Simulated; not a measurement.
# CaPbF4: random occupations of a lattice

This session takes CaPbF4 and sets out to see how the arrangement of the elements on one lattice changes energy, volume and gap.

Method: DFT PBE, scalar-relativistic, plane waves, PAW.

### 1 The system as given

The cell holds 24 atoms (Ca4F16Pb4): a = 6.764 Å, b = 6.764 Å, c = 6.764 Å, α = 60.00°, β = 60.00°, γ = 60.00°.

The sites of an ideal fluorite lattice, at a guessed lattice constant, take 4 Ca, 4 Pb; 16 F (sublattices apart by semicolons), with a shake of 0.02 Å. Warren-Cowley parameters of the first shell (negative: unlike neighbours preferred): Ca-Pb +0.00. In a cell this small the draw can fall short of the order aimed at.

Coordinates:

```
F Ca Pb
1.0
    -4.78277    4.78277    0.00000
    -4.78277    0.00000    4.78277
     0.00000    4.78277    4.78277
F Ca Pb
16 4 4
Direct
  0.87839 0.86802 0.37364
  0.37597 0.87400 0.37622
  0.88285 0.37088 0.37732
  0.87358 0.87327 0.88222
  0.36800 0.38036 0.37700
  0.38044 0.87498 0.87012
  0.87862 0.37540 0.87293
  0.37806 0.38018 0.86867
  0.62233 0.62395 0.12684
  0.11513 0.62947 0.13117
  0.61989 0.12482 0.13160
  0.62865 0.62455 0.62367
  0.11490 0.13060 0.12620
  0.11961 0.62765 0.62384
  0.62658 0.12814 0.62271
  0.11992 0.12736 0.62632
  0.00079 0.00099 0.99892
  0.99932 0.50347 0.99828
  0.50788 0.49693 0.99682
  0.00699 0.49274 0.50309
  0.49935 0.99520 0.00343
  0.00044 0.99567 0.50270
  0.50415 0.99419 0.49811
  0.49892 0.49643 0.50641
```

### 2 Relaxation without symmetry, coarse mesh

A cheap relaxation: coarse mesh, no symmetry, loose thresholds.

File input.yaml:

```yaml
crystal:
  lattice:
    - [-4.78276962, 4.78276962, 0.0]
    - [-4.78276962, 0.0, 4.78276962]
    - [0.0, 4.78276962, 4.78276962]
  atoms:
    - { symbol: F, position: [0.8783931005, 0.8680154138, 0.3736428335] }
    - { symbol: F, position: [0.3759741415, 0.874000463, 0.3762228633] }
    - { symbol: F, position: [0.8828547148, 0.3708801847, 0.3773186093] }
    - { symbol: F, position: [0.8735817076, 0.8732690085, 0.8822177337] }
    - { symbol: F, position: [0.3680005291, 0.380360497, 0.3769998047] }
    - { symbol: F, position: [0.3804387921, 0.8749769143, 0.8701199406] }
    - { symbol: F, position: [0.8786207853, 0.3754008856, 0.8729268421] }
    - { symbol: F, position: [0.3780613261, 0.3801827422, 0.868668964] }
    - { symbol: F, position: [0.6223347715, 0.6239467303, 0.1268361549] }
    - { symbol: F, position: [0.1151292052, 0.6294715779, 0.1311655901] }
    - { symbol: F, position: [0.6198934068, 0.1248249092, 0.1316019696] }
    - { symbol: F, position: [0.6286537075, 0.6245531334, 0.6236743867] }
    - { symbol: F, position: [0.1148989467, 0.1306005327, 0.1262022798] }
    - { symbol: F, position: [0.1196122819, 0.6276482457, 0.6238380984] }
    - { symbol: F, position: [0.6265767875, 0.1281373078, 0.6227138998] }
    - { symbol: F, position: [0.1199176501, 0.127358871, 0.6263234401] }
    - { symbol: Ca, position: [0.000792259, 0.0009882354, 0.9989212251] }
    - { symbol: Ca, position: [0.9993182125, 0.5034741578, 0.9982756595] }
    - { symbol: Ca, position: [0.5078813559, 0.4969274467, 0.9968158913] }
    - { symbol: Ca, position: [0.0069905746, 0.4927431357, 0.5030852533] }
    - { symbol: Pb, position: [0.499353428, 0.9951955323, 0.0034347015] }
    - { symbol: Pb, position: [0.000435945, 0.9956657818, 0.5027031232] }
    - { symbol: Pb, position: [0.5041522149, 0.9941943519, 0.4981095916] }
    - { symbol: Pb, position: [0.4989230117, 0.4964347881, 0.5064082088] }
  symmetry: { detect: false }
basis:
  ecutwfc: 420
kpoints:
  mp_grid: { grid: [2, 2, 2], shift: [0.5, 0.5, 0.5] }
hamiltonian:
  xc: pbe
scf:
  occupations: { method: gaussian, width: 0.1 }
  lower_state_search: "off"
output:
  forces: true
  stress: true
  eigenvalues: true
relax:
  adjacent_minimum: "off"
  f_tol: 0.04
  max_steps: 50
  cell: { stress_tol: 0.3 }
```

Started as:

```sh
$ dft run input.yaml --threads 4 --pin off --max-ram 9216MiB --backend cpu --events-out ev --progress --plain --runs-dir out
```

Log, cut to the lines that bear on the results:

```text
Warning: RAYON_NUM_THREADS=4 ignored (pool sized by the plan → 4); use --threads N
[...]
Pseudopotentials: kind: paw
Pseudopotential: F, paw, valence charge 7, recommended cutoff 420 eV (normal), F.paw
Pseudopotential: Ca, paw, valence charge 10, recommended cutoff 420 eV (normal), Ca.paw
Pseudopotential: Pb, paw, valence charge 14, recommended cutoff 420 eV (normal), Pb.paw
Functional definition: PBE
[...]
Crystal: 24 atoms, lattice volume = 218.811 Å³
Basis set: ecut = 420 eV, 4279 PW (Γ), exchange–correlation on 96×96×96 points (8 copies of the dense FFT grid, shifted against one another)
Bands: 128, of which v1, the nominal top of the filled ones, is band 104 counted from 1 (103 counted from 0)
[...]
relax step  13: F+E_penalty+E_count = -67857.52189857 eV  Δ(F+E_penalty+E_count) = -1.029e-2 eV  max|allowed force component| = 2.901e-3 eV/Å  Δτ_max = 0.0025 Å  P = +0.339 GPa  Ω = 381.844 Å³  energy of the carried Pulay correction = -1.702e-2 eV  (7 SCF iters, dr2 threshold 2.40e-6 eV, accepted)
relax step  14: F+E_penalty+E_count = -67857.51831408 eV  Δ(F+E_penalty+E_count) = +3.584e-3 eV  max|allowed force component| = 3.451e-3 eV/Å  Δτ_max = 0.0005 Å  P = +0.044 GPa  Ω = 383.347 Å³  energy of the carried Pulay correction = -2.241e-2 eV  (6 SCF iters, dr2 threshold 2.96e-7 eV, accepted)
[...]
SCF iter   4: F=—  HF=-67857.543375 eV  |F-HF|=—  |Δ(HF+E_count)|=   1.09e-5  Δρ=2.00e-6  dr2=9.09e-9  ethr=4.17e-10  ⟨swp⟩=2.0  Hψ=904  notcnv=0
```

### 3 The log goes on: elements placed on the fluorite lattice at random

Output, continued:

```text
SCF iter   5: F=-67857.543375 eV  HF=-67857.543375 eV  |F-HF|=2.95e-9  |Δ(HF+E_count)|=   4.54e-9  Δρ=8.32e-7  dr2=2.18e-9  ethr=4.15e-12  ⟨swp⟩=7.2  Hψ=1889  notcnv=0
SCF 15 converged in 5 iterations: F = -67857.543375 eV  dr2 = 2.18e-9
relax step  15: F+E_penalty+E_count = -67857.54337497 eV  Δ(F+E_penalty+E_count) = -2.506e-2 eV  max|allowed force component| = 3.226e-3 eV/Å  Δτ_max = 0.0000 Å  P = +0.082 GPa  Ω = 383.347 Å³  stress off target by 8.31e-2 GPa  SCF on the basis re-selected at this cell (its energy is not comparable with the rows above)  (5 SCF iters)
basis re-selected at this cell: Δ(F+E_penalty+E_count) = -2.506e-2 eV, ΔP = +0.037 GPa vs the last step (what re-selecting the basis moved, of the pressure what is left beyond the Pulay correction that the steps carried, after the strain that the cell walked since its last selection, with what the two solves' SCF thresholds leave and, on support functions, any second-order correction that the steps lacked; it is no measure of the basis error at this ecutwfc). This SCF's stress stands 8.31e-2 GPa from its target on what of the cell is left free (relax.cell.stress_tol is 3.00e-1 GPa) and its largest allowed force component is 3.23e-3 eV/Å (relax.f_tol is 4.00e-2 eV/Å): within both
SCF converged after 5 iterations
Free energy (F): -67857.543375 eV
Harris-Foulkes:  -67857.543375 eV  (|F-HF|=2.95e-9)
Internal energy: -67857.543375 eV  (E = F + TS)
E sigma→0 (E₀):  -67857.543375 eV
Fermi energy:    6.729112 eV
--- Per-component energies (eV) ---
  E_band       = -1305.475392
  E_kinetic    = 5560.185178
  E_local      = -16384.362831  (includes V_loc(G=0)·N_el)
  E_nonlocal   = 2827.212064
  E_hartree    = 6087.969814
  E_xc         = -2721.051161
  E_vxc        = -2864.518150  (∫ρ·V_xc dr)
  E_paw        = -48243.826446  (= ΣΔE_a)
  E_vpaw       = -2619.965956  (= ΣTr[D̂ρ^β])
  E_aug_tail   = 0.033085  (compensation charges beyond the density's cutoff)
  E_ewald      = -14983.703078
  E_smearing   = -0.000000  (= −TS)
  E_closure    = -0.000000  (closes the sum)
  Σ components = -67857.543375   (vs F -67857.543375, Δ=0.00e0)
--- Forces (eV/Å), atoms counted from 1 ---
  atom   1  F     -0.00006564     0.00024557     0.00316728
  atom   2  F     -0.00031068     0.00019547     0.00031060
  atom   3  F      0.00269603    -0.00009990     0.00023600
  atom   4  F      0.00008248    -0.00276179    -0.00010410
  atom   5  F      0.00075570     0.00270040     0.00037346
  atom   6  F     -0.00284750    -0.00085462    -0.00031392
  atom   7  F     -0.00019654     0.00000570    -0.00010677
  atom   8  F      0.00101924     0.00013096    -0.00320118
  atom   9  F      0.00096717     0.00087370     0.00322576
  atom  10  F      0.00012259     0.00039462     0.00050820
  atom  11  F      0.00282448    -0.00033567    -0.00020359
  atom  12  F     -0.00018649    -0.00273256    -0.00036606
  atom  13  F     -0.00024237     0.00312116    -0.00035938
  atom  14  F     -0.00268956    -0.00072707     0.00015862
  atom  15  F     -0.00091412    -0.00003259    -0.00018257
  atom  16  F     -0.00061569     0.00003557    -0.00294537
  atom  17  Ca     0.00083582    -0.00004553     0.00000774
  atom  18  Ca    -0.00034801    -0.00040044    -0.00002291
  atom  19  Ca    -0.00056742     0.00029746    -0.00096407
  atom  20  Ca    -0.00011646    -0.00040227     0.00020004
  atom  21  Pb    -0.00128301    -0.00007473     0.00195937
  atom  22  Pb     0.00149147    -0.00003010    -0.00023494
  atom  23  Pb     0.00094724    -0.00001056    -0.00023100
  atom  24  Pb    -0.00135810     0.00050831    -0.00091115
  max |Σ_I F_I| component: 1.09e-6 eV/Å
--- Stress (GPa, compression-positive) ---
        0.081498      -0.000339      -0.000705
       -0.000339       0.082446       0.000947
       -0.000705       0.000947       0.080591
  P = ⅓ Tr σ = 0.0815 GPa (0.815 kbar)
--- Band table (eV) ---
  k-point 0: bands = ["-33.0272", "-33.0194", "-33.0182", "-33.0177", "-17.0654", "-16.9806", "-16.5165", "-16.5164", "-16.4664", "-16.3979", "-16.3977", "-16.3711", "-16.2798", "-16.2269", "-16.2268", "-16.1531", "-16.1351", "-16.1349", "-15.5327", "-15.4004", "-14.0471", "-14.0096", "-14.0093", "-13.9680", "-13.9676", "-13.9156", "-13.7869", "-13.7869", "-13.7728", "-13.7134", "-13.7132", "-13.5090", "-10.0597", "-10.0596", "-10.0463", "-10.0101", "-10.0101", "-10.0008", "-10.0008", "-9.9945", "-9.9867", "-9.9865", "-9.9863", "-9.9608", "-9.9594", "-9.9593", "-9.9214", "-9.9214", "-9.9185", "-9.9076", "-9.9076", "-9.8275", "-1.8818", "-1.8817", "-1.8265", "-1.1926", "0.6953", "0.6954", "0.7971", "1.2652", "1.2655", "1.2963", "1.4457", "1.5234", "1.5236", "1.6207", "1.6734", "1.6734", "1.7625", "1.7866", "1.7873", "1.9231", "1.9234", "2.0199", "2.0529", "2.0530", "2.1533", "2.2107", "2.2552", "2.2554", "2.3064", "2.3066", "2.3214", "2.4006", "2.4010", "2.4392", "2.4724", "2.4727", "2.7013", "2.9005", "2.9006", "2.9065", "2.9065", "2.9157", "3.1777", "3.2403", "3.2403", "3.2666", "3.4721", "3.4721", "3.7639", "4.2604", "4.3025", "4.3027", "9.1414", "9.9206", "10.0626", "10.0627", "10.3781", "10.3785", "11.3757", "11.7280", "11.7289", "11.8839", "11.9763", "11.9768", "12.0238", "12.0242", "12.2620", "12.3375", "12.3378", "12.5047", "12.5050", "12.5201", "12.5718", "12.9129", "13.2449", "13.2495"]
  k-point 1: bands = ["-33.0249", "-33.0216", "-33.0184", "-33.0177", "-17.0436", "-17.0045", "-16.5199", "-16.5011", "-16.4723", "-16.3987", "-16.3793", "-16.3358", "-16.2957", "-16.2708", "-16.2406", "-16.1706", "-16.1228", "-16.1013", "-15.5215", "-15.4600", "-14.0182", "-13.9717", "-13.9674", "-13.9548", "-13.8917", "-13.8615", "-13.8538", "-13.8069", "-13.7645", "-13.7474", "-13.7319", "-13.5990", "-10.0441", "-10.0434", "-10.0270", "-10.0128", "-10.0090", "-10.0034", "-9.9986", "-9.9911", "-9.9907", "-9.9855", "-9.9708", "-9.9596", "-9.9463", "-9.9444", "-9.9411", "-9.9402", "-9.9188", "-9.9153", "-9.9102", "-9.8680", "-1.8666", "-1.8651", "-1.6634", "-1.3886", "0.7080", "0.7592", "0.9081", "1.0756", "1.1784", "1.2683", "1.3251", "1.4741", "1.4939", "1.5371", "1.5762", "1.7128", "1.7350", "1.7580", "1.8961", "1.9735", "2.0210", "2.0263", "2.0380", "2.0698", "2.0722", "2.1447", "2.1855", "2.2317", "2.3562", "2.3698", "2.4049", "2.4286", "2.4552", "2.4900", "2.5509", "2.6105", "2.7477", "2.8141", "2.8698", "2.8938", "2.9104", "2.9457", "3.1903", "3.2614", "3.2645", "3.2708", "3.4526", "3.4624", "3.9559", "4.0737", "4.3090", "4.3143", "9.6069", "9.6935", "9.8470", "10.1535", "10.5316", "10.6264", "10.7833", "11.2838", "11.4974", "11.8392", "11.9139", "12.0358", "12.0422", "12.1133", "12.1569", "12.2533", "12.2985", "12.4194", "12.4582", "12.5339", "12.7392", "13.0255", "13.3929", "13.4189"]
  k-point 2: bands = ["-33.0251", "-33.0213", "-33.0183", "-33.0179", "-17.0436", "-17.0045", "-16.5200", "-16.5011", "-16.4724", "-16.3986", "-16.3792", "-16.3357", "-16.2957", "-16.2707", "-16.2405", "-16.1707", "-16.1230", "-16.1012", "-15.5216", "-15.4600", "-14.0185", "-13.9720", "-13.9671", "-13.9548", "-13.8920", "-13.8608", "-13.8538", "-13.8067", "-13.7647", "-13.7472", "-13.7320", "-13.5991", "-10.0440", "-10.0434", "-10.0269", "-10.0129", "-10.0091", "-10.0034", "-9.9987", "-9.9910", "-9.9908", "-9.9854", "-9.9708", "-9.9595", "-9.9465", "-9.9443", "-9.9414", "-9.9401", "-9.9188", "-9.9153", "-9.9101", "-9.8679", "-1.8666", "-1.8651", "-1.6635", "-1.3885", "0.7079", "0.7592", "0.9081", "1.0756", "1.1784", "1.2682", "1.3251", "1.4741", "1.4939", "1.5370", "1.5762", "1.7129", "1.7350", "1.7580", "1.8961", "1.9735", "2.0210", "2.0263", "2.0379", "2.0698", "2.0722", "2.1447", "2.1855", "2.2317", "2.3562", "2.3698", "2.4048", "2.4286", "2.4552", "2.4900", "2.5508", "2.6105", "2.7478", "2.8142", "2.8698", "2.8937", "2.9104", "2.9458", "3.1902", "3.2614", "3.2645", "3.2709", "3.4526", "3.4624", "3.9559", "4.0736", "4.3089", "4.3145", "9.6070", "9.6935", "9.8472", "10.1535", "10.5314", "10.6262", "10.7833", "11.2838", "11.4973", "11.8395", "11.9138", "12.0358", "12.0420", "12.1131", "12.1572", "12.2537", "12.2987", "12.4194", "12.4579", "12.5338", "12.7391", "13.0256", "13.3929", "13.4188"]
  k-point 3: bands = ["-33.0251", "-33.0211", "-33.0183", "-33.0180", "-17.0436", "-17.0045", "-16.5200", "-16.5011", "-16.4724", "-16.3986", "-16.3792", "-16.3357", "-16.2956", "-16.2707", "-16.2405", "-16.1708", "-16.1230", "-16.1011", "-15.5216", "-15.4600", "-14.0186", "-13.9721", "-13.9670", "-13.9548", "-13.8922", "-13.8605", "-13.8539", "-13.8066", "-13.7648", "-13.7471", "-13.7320", "-13.5992", "-10.0440", "-10.0434", "-10.0269", "-10.0129", "-10.0091", "-10.0034", "-9.9987", "-9.9909", "-9.9909", "-9.9854", "-9.9708", "-9.9594", "-9.9466", "-9.9442", "-9.9414", "-9.9400", "-9.9187", "-9.9154", "-9.9101", "-9.8679", "-1.8666", "-1.8650", "-1.6636", "-1.3885", "0.7079", "0.7592", "0.9081", "1.0756", "1.1784", "1.2682", "1.3252", "1.4741", "1.4939", "1.5371", "1.5762", "1.7129", "1.7350", "1.7579", "1.8961", "1.9735", "2.0210", "2.0263", "2.0379", "2.0698", "2.0722", "2.1447", "2.1855", "2.2318", "2.3561", "2.3698", "2.4048", "2.4286", "2.4552", "2.4901", "2.5509", "2.6104", "2.7479", "2.8141", "2.8699", "2.8937", "2.9103", "2.9457", "3.1902", "3.2615", "3.2645", "3.2708", "3.4526", "3.4624", "3.9560", "4.0736", "4.3089", "4.3144", "9.6070", "9.6934", "9.8472", "10.1536", "10.5311", "10.6263", "10.7833", "11.2839", "11.4972", "11.8397", "11.9136", "12.0358", "12.0419", "12.1130", "12.1573", "12.2539", "12.2988", "12.4194", "12.4578", "12.5338", "12.7390", "13.0257", "13.3929", "13.4187"]
--- Relaxed structure (12 steps of the walk, 12 accepted, 3 SCFs on fresh bases) ---
  F+E_penalty+E_count = -67857.54337497 eV   max|allowed force component| = 3.226e-3 eV/Å   (the final SCF, on the basis selected at the relaxed cell)
  cell:  # Å, volume = 383.3475 Å³
    - [-5.765663417915361, 5.7655953795159505, -0.000142075262795525]
    - [-5.765648273621881, -0.00012693096931521314, 5.765751800661722]
    - [0.00012209996773308147, 5.765575404220888, 5.765746969660139]
  atoms:
    - { symbol: F, position: [0.8870767826051198, 0.8625212984180295, 0.3637279775479] }
    - { symbol: F, position: [0.37502757936194286, 0.8745191048393679, 0.3757684474586857] }
    - { symbol: F, position: [0.8869998217589139, 0.38649850489777954, 0.363855774143882] }
    - { symbol: F, position: [0.886986377132088, 0.8626518631653443, 0.8877238568357273] }
    - { symbol: F, position: [0.3630388683953556, 0.3866071234388155, 0.36374601222142755] }
    - { symbol: F, position: [0.36300726438077724, 0.862561947868039, 0.8878529642041341] }
    - { symbol: F, position: [0.8750435985671582, 0.3745063036496953, 0.8757152820045198] }
    - { symbol: F, position: [0.363133401783841, 0.3865622884204002, 0.8876528469854639] }
    - { symbol: F, position: [0.6370817322280521, 0.6126174505758801, 0.11365624751047243] }
    - { symbol: F, position: [0.12503466242260253, 0.6244871651232579, 0.12569162654893998] }
    - { symbol: F, position: [0.636997537250975, 0.13653103403918168, 0.11385370036535425] }
    - { symbol: F, position: [0.6369711606905681, 0.6126307410719972, 0.6377575963212548] }
    - { symbol: F, position: [0.11300219141692994, 0.13660108445555355, 0.11379368873525364] }
    - { symbol: F, position: [0.11308046652514514, 0.6125243673878653, 0.637797406521096] }
    - { symbol: F, position: [0.625000507347055, 0.12449578708826331, 0.6257756389154414] }
    - { symbol: F, position: [0.11307428045514356, 0.1365168251607108, 0.6377190216831781] }
    - { symbol: Ca, position: [2.524463204045535e-5, -0.00037085135500658506, 1.0007227178750169] }
    - { symbol: Ca, position: [1.0000570443838446, 0.49956341908349555, 1.0008000369653938] }
    - { symbol: Ca, position: [0.49997189713895795, 0.49956443868213657, 1.000784282565032] }
    - { symbol: Ca, position: [9.48867408057108e-6, 0.49953982474527003, 0.500812058125935] }
    - { symbol: Pb, position: [0.5000989158828291, 0.9993764839180364, 0.0007495079288943884] }
    - { symbol: Pb, position: [5.090380516603599e-5, 0.9996544618523562, 0.500709033173401] }
    - { symbol: Pb, position: [0.5001139715492608, 0.9995574094446555, 0.5006639771928513] }
    - { symbol: Pb, position: [0.49990515741215225, 0.4995327708288731, 0.5008973630707517] }
```

Run time: 1.7 min. Hardware: 4 threads of Arm Neoverse V2, shared host; peak memory 1.2 GiB.

Step by step:

```csv
step,energy from step 1 (eV/cell),largest force component (eV/Å),pressure (GPa),volume (Å³)
1,0.0000,4.9764,152.13,218.81
2,-24.8538,2.5829,78.14,252.35
3,-37.5511,1.1502,29.87,289.82
4,-40.6912,0.4047,4.03,319.02
5,-40.7877,0.1804,-0.03,324.23
6,-40.8071,0.0033,0.01,324.05
7,-45.6300,0.0282,17.71,324.05
8,-47.5143,0.0230,7.88,349.89
9,-47.6119,0.1122,-3.92,392.66
10,-47.9378,0.0540,-0.13,377.22
11,-47.9482,0.0075,-0.02,376.71
12,-48.4240,0.0038,1.38,376.71
13,-48.4343,0.0029,0.34,381.84
14,-48.4307,0.0035,0.04,383.35
15,-48.4558,0.0032,0.08,383.35
```

Step 1 is the start. Steps 7, 12, 15 repeat the geometry before on a plane-wave basis chosen anew for that cell, so the energy can jump there without any move; the table keeps such jumps.

| input's cell | before | after | change |
| --- | --- | --- | --- |
| a (Å) | 6.764 | 8.154 | +20.6 % |
| b (Å) | 6.764 | 8.154 | +20.6 % |
| c (Å) | 6.764 | 8.154 | +20.6 % |
| volume (Å³/atom) | 9.12 | 15.97 | +75.2 % |

The largest move, 0.17 Å, apart from the change of the cell, is shared by several atoms, F6 among them.

[end of part 1 of 3]
